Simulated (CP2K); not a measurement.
# C2H5BO (SMILES CB1CO1): a chain of runs, part 2 of 2

CP2K 2026.2. The steps go on from the part before.

**5. Energy and forces at GFN2-xTB (run 4)**

molecule.inp reads:

```
&GLOBAL
  PROJECT molecule
  RUN_TYPE ENERGY_FORCE
  PRINT_LEVEL MEDIUM
&END GLOBAL

&FORCE_EVAL
  METHOD QUICKSTEP
  &DFT
    &QS
      METHOD XTB
      EPS_DEFAULT 1.0E-10
      &XTB
        GFN_TYPE TBLITE
        &TBLITE
          METHOD GFN2
        &END TBLITE
        CHECK_ATOMIC_CHARGES F
      &END XTB
    &END QS
    # isolated system
    &POISSON
      PERIODIC NONE
      POISSON_SOLVER ANALYTIC
    &END POISSON
    # SCF settings
    &SCF
      SCF_GUESS ATOMIC
      EPS_SCF 1.0E-06
      MAX_SCF 150
      ADDED_MOS 4
      &DIAGONALIZATION
        ALGORITHM STANDARD
      &END DIAGONALIZATION
      &MIXING
        METHOD DIRECT_P_MIXING
        ALPHA 0.4
      &END MIXING
      &SMEAR ON
        METHOD FERMI_DIRAC
        ELECTRONIC_TEMPERATURE [K] 300
      &END SMEAR
    &END SCF
    &PRINT
      &MOMENTS
        PERIODIC F
        REFERENCE COM
        MAX_MOMENT 1
      &END MOMENTS
      &MO ON
        ENERGIES T
        OCCUPATION_NUMBERS T
        NDIGITS 6
        &EACH
          QS_SCF 0
        &END EACH
        ADD_LAST NUMERIC
      &END MO
      &HIRSHFELD OFF
      &END HIRSHFELD
    &END PRINT
  &END DFT
  # structure
  &SUBSYS
    # box in angstrom
    &CELL
      ABC 10.5 11.3 11.6
      PERIODIC NONE
    &END CELL
    &COORD
      C     -0.394879     1.001370    -0.931939
      B      0.106961    -0.232060    -0.117709
      C      0.429151    -1.009310     1.142971
      O      0.630491    -1.436910    -0.247469
      H     -0.815409     0.707100    -1.890279
      H     -1.174210     1.611740    -0.365720
      H      0.443671     1.663250    -1.139849
      H     -0.295599    -1.627880     1.657711
      H      1.366541    -0.909720     1.676671
    &END COORD
    &TOPOLOGY
      &CENTER_COORDINATES
      &END CENTER_COORDINATES
    &END TOPOLOGY
  &END SUBSYS
  &PRINT
    &FORCES ON
    &END FORCES
  &END PRINT
&END FORCE_EVAL
```

Run with:

```
$ OMP_NUM_THREADS=1 cp2k.psmp -i molecule.inp > molecule.out 2>&1
```

What it wrote (excerpt; [...] marks lines left out):

```text
CP2K| version string:                                       CP2K version 2026.2
[...]
 GLOBAL| Method name                                                        CP2K
[...]
 GLOBAL| Run type                                                   ENERGY_FORCE
[...]
                             - Atoms:                                          9
[...]
                             - Spherical basis functions:                     21
[...]
 Number of electrons:                                                         22
[...]
  *** SCF run converged in    15 steps ***
[...]
  Fermi energy:                                                -0.22826419107915
[...]
 TB_DIPOLE| Moment [Debye]         -0.76478682       1.93074718       0.32973222
 TB_DIPOLE| Derivative [a.u.]       0.00000000       0.00000000       0.00000000
[...]
 ENERGY| Total FORCE_EVAL ( QS ) energy [hartree]            -12.114094267373853
 FORCES| Atomic forces [hartree/bohr]
 FORCES|   Atom     x               y               z               |f|
 FORCES|      1 -1.68455444E-02  1.28221239E-02  1.24028867E-02   2.45359089E-02
 FORCES|      2 -9.61603645E-04  1.10849783E-03  3.49642323E-04   1.50854194E-03
 FORCES|      3  1.75943991E-04  1.47577967E-04  2.11791609E-04   3.12395951E-04
 FORCES|      4  6.80284941E-05 -2.54163655E-04 -2.18611607E-04   3.42079047E-04
 FORCES|      5 -7.74574606E-04  8.74711096E-04  1.12464250E-03   1.62169852E-03
 FORCES|      6  1.95443536E-02 -1.51338261E-02 -1.45061478E-02   2.86608230E-02
 FORCES|      7 -1.12682133E-03  5.41527033E-04  7.49814338E-04   1.45780636E-03
 FORCES|      8 -1.56110275E-04 -1.39647671E-04 -4.84758344E-05   2.14992550E-04
 FORCES|      9  7.63281496E-05  3.31995461E-05 -6.55421897E-05   1.05943263E-04
 FORCES| Sum    -4.25549353E-17 -1.05479319E-16 -3.81368114E-17
 FORCES| Total atomic force                                       1.19963434E-16
[...]
```

It took 0.46 s on 1 thread of Arm Neoverse N1, shared host; peak memory 0.14 GiB.

**6. Energy and forces at GFN2-xTB (run 5)**

molecule.inp reads:

```
&FORCE_EVAL
    METHOD QUICKSTEP
    &DFT
        &QS
            METHOD XTB
            EPS_DEFAULT 1.0E-10
            &XTB
                GFN_TYPE TBLITE
                &TBLITE
                    METHOD GFN2
                &END TBLITE
                CHECK_ATOMIC_CHARGES F
            &END XTB
        &END QS
        &POISSON
            PERIODIC NONE
            POISSON_SOLVER ANALYTIC
        &END POISSON
        &SCF
            SCF_GUESS ATOMIC
            EPS_SCF 1.0E-06
            MAX_SCF 150
            ADDED_MOS 4
            &DIAGONALIZATION
                ALGORITHM STANDARD
            &END DIAGONALIZATION
            &MIXING
                METHOD DIRECT_P_MIXING
                ALPHA 0.4
            &END MIXING
            &SMEAR ON
                METHOD FERMI_DIRAC
                ELECTRONIC_TEMPERATURE [K] 300
            &END SMEAR
        &END SCF
        &PRINT
            &MOMENTS
                PERIODIC F
                REFERENCE COM
                MAX_MOMENT 1
            &END MOMENTS
            &MO ON
                ENERGIES T
                OCCUPATION_NUMBERS T
                NDIGITS 6
                &EACH
                    QS_SCF 0
                &END EACH
                ADD_LAST NUMERIC
            &END MO
            &HIRSHFELD OFF
            &END HIRSHFELD
        &END PRINT
    &END DFT
    &SUBSYS
        &CELL
            ABC 10.6 11.3 11.6
            PERIODIC NONE
        &END CELL
        &COORD
            C     -0.357771     0.972307    -0.958899
            B      0.144069    -0.261123    -0.144669
            C      0.466259    -1.038373     1.116011
            O      0.667599    -1.465973    -0.274429
            H     -0.778301     0.678037    -1.917239
            H     -1.174210     1.611740    -0.365720
            H      0.480779     1.634187    -1.166809
            H     -0.258491    -1.656943     1.630751
            H      1.403649    -0.938783     1.649711
        &END COORD
        &TOPOLOGY
            &CENTER_COORDINATES
            &END CENTER_COORDINATES
        &END TOPOLOGY
    &END SUBSYS
    &PRINT
        &FORCES ON
        &END FORCES
    &END PRINT
&END FORCE_EVAL
&GLOBAL
    PROJECT_NAME molecule
    RUN_TYPE ENERGY_FORCE
    PRINT_LEVEL MEDIUM
&END GLOBAL
```

Run with:

```
$ OMP_NUM_THREADS=1 cp2k.psmp -i molecule.inp -o molecule.out
```

What it wrote (excerpt; [...] marks lines left out):

```text
CP2K| version string:                                       CP2K version 2026.2
[...]
 GLOBAL| Method name                                                        CP2K
[...]
 GLOBAL| Run type                                                   ENERGY_FORCE
[...]
                             - Atoms:                                          9
[...]
                             - Spherical basis functions:                     21
[...]
 Number of electrons:                                                         22
[...]
  *** SCF run converged in    15 steps ***
[...]
  Fermi energy:                                                -0.22872520745422
[...]
 TB_DIPOLE| Moment [Debye]         -0.73424207       1.90089813       0.31370444
 TB_DIPOLE| Derivative [a.u.]       0.00000000       0.00000000       0.00000000
[...]
 ENERGY| Total FORCE_EVAL ( QS ) energy [hartree]            -12.110052924452871
 FORCES| Atomic forces [hartree/bohr]
 FORCES|   Atom     x               y               z               |f|
 FORCES|      1 -2.80727168E-02  2.13620610E-02  2.08607543E-02   4.09827543E-02
 FORCES|      2 -1.79180980E-03  1.96440125E-03  6.89573864E-04   2.74681028E-03
 FORCES|      3  2.35317228E-04  5.19924615E-05  2.24582592E-04   3.29415778E-04
 FORCES|      4  7.54372182E-05 -1.60418077E-04 -2.98108135E-04   3.46833091E-04
 FORCES|      5 -1.60160064E-03  1.59534732E-03  1.94216809E-03   2.98031451E-03
 FORCES|      6  3.34017276E-02 -2.57920629E-02 -2.47381038E-02   4.89170696E-02
 FORCES|      7 -2.17397334E-03  1.08003550E-03  1.44773270E-03   2.82640526E-03
 FORCES|      8 -1.53786694E-04 -1.28906607E-04 -6.12374018E-05   2.09802956E-04
 FORCES|      9  8.14052121E-05  2.75500540E-05 -6.73622450E-05   1.09194716E-04
 FORCES| Sum     1.24574830E-16 -3.09302551E-17 -1.97216375E-16
 FORCES| Total atomic force                                       2.35308027E-16
[...]
```

It took 0.47 s on 1 thread of Arm Neoverse N1, shared host; peak memory 0.14 GiB.

**7. Energy and gradient at GFN2-xTB (run 6)**

gas.inp reads:

```
&global
   project gas
   run_type ENERGY_FORCE
   print_level MEDIUM
&end

&force_eval
   method Quickstep
   &dft
      &qs
         method XTB
         eps_default 1.0E-10
         &xtb
            gfn_type TBLITE
            &tblite
               method GFN2
            &end
            check_atomic_charges F
         &end
      &end
      # isolated system
      &poisson
         periodic NONE
         poisson_solver ANALYTIC
      &end
      &scf
         scf_guess ATOMIC
         eps_scf 1.0E-06
         max_scf 150
         added_mos 4
         &diagonalization
            algorithm STANDARD
         &end
         &mixing
            method DIRECT_P_MIXING
            alpha 0.4
         &end
         &smear ON
            method FERMI_DIRAC
            electronic_temperature [K] 300
         &end
      &end
      # extra output
      &print
         &moments
            periodic F
            reference COM
            max_moment 1
         &end
         &mo ON
            energies T
            occupation_numbers T
            ndigits 6
            &each
               qs_scf 0
            &end
            add_last NUMERIC
         &end
         &hirshfeld OFF
         &end
      &end
   &end
   # atoms, cell and kinds
   &subsys
      # vacuum box
      &cell
         abc 10.7 11.3 11.6
         periodic NONE
      &end
      &coord
         C     -0.283555     0.914182    -1.012820
         B      0.218285    -0.319248    -0.198590
         C      0.540475    -1.096498     1.062090
         O      0.741815    -1.524098    -0.328350
         H     -0.704085     0.619912    -1.971160
         H     -1.174210     1.611740    -0.365720
         H      0.554995     1.576062    -1.220730
         H     -0.184275    -1.715068     1.576830
         H      1.477865    -0.996908     1.595790
      &end
      &topology
         &center_coordinates
         &end
      &end
   &end
   &print
      &forces ON
      &end
   &end
&end
```

Run with:

```
$ OMP_NUM_THREADS=1 cp2k.psmp gas.inp > gas.out
```

What it wrote (excerpt; [...] marks lines left out):

```text
CP2K| version string:                                       CP2K version 2026.2
[...]
 GLOBAL| Method name                                                        CP2K
[...]
 GLOBAL| Run type                                                   ENERGY_FORCE
[...]
                             - Atoms:                                          9
[...]
                             - Spherical basis functions:                     21
[...]
 Number of electrons:                                                         22
[...]
  *** SCF run converged in    15 steps ***
[...]
  Fermi energy:                                                -0.23030585863107
[...]
 TB_DIPOLE| Moment [Debye]         -0.66155577       1.82748215       0.28078348
 TB_DIPOLE| Derivative [a.u.]       0.00000000       0.00000000       0.00000000
[...]
 ENERGY| Total FORCE_EVAL ( QS ) energy [hartree]            -12.097292483661173
 FORCES| Atomic forces [hartree/bohr]
 FORCES|   Atom     x               y               z               |f|
 FORCES|      1 -3.92794417E-02  2.95797602E-02  2.96817727E-02   5.74355672E-02
 FORCES|      2 -3.39095892E-03  3.65039019E-03  1.31568273E-03   5.15315165E-03
 FORCES|      3  3.73250657E-04 -1.83408113E-04  2.55402639E-04   4.88042106E-04
 FORCES|      4  9.09526744E-05 -1.21096896E-05 -4.14125354E-04   4.24168413E-04
 FORCES|      5 -3.22776719E-03  2.85011044E-03  3.21713220E-03   5.37508606E-03
 FORCES|      6  4.94037995E-02 -3.80518655E-02 -3.65772737E-02   7.22950678E-02
 FORCES|      7 -3.90542905E-03  2.23785362E-03  2.68964619E-03   5.24352567E-03
 FORCES|      8 -1.52594628E-04 -9.44565500E-05 -9.32936481E-05   2.02264344E-04
 FORCES|      9  8.81886407E-05  2.37254022E-05 -7.49437699E-05   1.18138477E-04
 FORCES| Sum    -3.97089046E-18  2.40614955E-16  2.46466259E-16
 FORCES| Total atomic force                                       3.44466169E-16
[...]
```

Wall time 0.47 s (1 thread of Arm Neoverse N1, shared host); peak memory 0.14 GiB.

**8. Outcome**

What follows sums up all 2 parts.

| quantity | value |
| --- | --- |
| run 1, GFN2-xTB: total energy | -12.10674 Eh |
| run 1, GFN2-xTB: dipole moment (from atomic charges alone) | 2.20 D |
| run 1, GFN2-xTB: HOMO energy | -10.86 eV |
| run 1, GFN2-xTB: LUMO energy | -5.30 eV |
| run 1, GFN2-xTB: HOMO–LUMO gap | 5.57 eV |
| run 1, GFN2-xTB: largest force on an atom | 5.028 eV/Å |
| run 2, GFN2-xTB: total energy | -12.11367 Eh |
| run 2, GFN2-xTB: dipole moment (from atomic charges alone) | 2.17 D |
| run 2, GFN2-xTB: HOMO–LUMO gap | 5.56 eV |
| run 2, GFN2-xTB: largest force on an atom | 2.090 eV/Å |
| run 3, GFN2-xTB: total energy | -12.11565 Eh |
| run 3, GFN2-xTB: dipole moment (from atomic charges alone) | 2.14 D |
| run 3, GFN2-xTB: LUMO energy | -5.31 eV |
| run 3, GFN2-xTB: HOMO–LUMO gap | 5.55 eV |
| run 3, GFN2-xTB: largest force on an atom | 0.020 eV/Å |
| run 4, GFN2-xTB: total energy | -12.11409 Eh |
| run 4, GFN2-xTB: dipole moment (from atomic charges alone) | 2.10 D |
| run 4, GFN2-xTB: LUMO energy | -5.32 eV |
| run 4, GFN2-xTB: largest force on an atom | 1.474 eV/Å |
| run 5, GFN2-xTB: total energy | -12.11005 Eh |
| run 5, GFN2-xTB: dipole moment (from atomic charges alone) | 2.06 D |
| run 5, GFN2-xTB: LUMO energy | -5.33 eV |
| run 5, GFN2-xTB: HOMO–LUMO gap | 5.54 eV |
| run 5, GFN2-xTB: largest force on an atom | 2.515 eV/Å |
| run 6, GFN2-xTB: total energy | -12.09729 Eh |
| run 6, GFN2-xTB: dipole moment (from atomic charges alone) | 1.96 D |

In words: The dipole (run 1, GFN2-xTB) comes from point charges on the atoms alone, without atomic dipoles, so it is partial. The dipole (run 2, GFN2-xTB) comes from point charges on the atoms alone, without atomic dipoles, so it is partial. The dipole (run 3, GFN2-xTB) comes from point charges on the atoms alone, without atomic dipoles, so it is partial. The dipole (run 4, GFN2-xTB) comes from point charges on the atoms alone, without atomic dipoles, so it is partial. The dipole (run 5, GFN2-xTB) comes from point charges on the atoms alone, without atomic dipoles, so it is partial. The dipole (run 6, GFN2-xTB) comes from point charges on the atoms alone, without atomic dipoles, so it is partial.
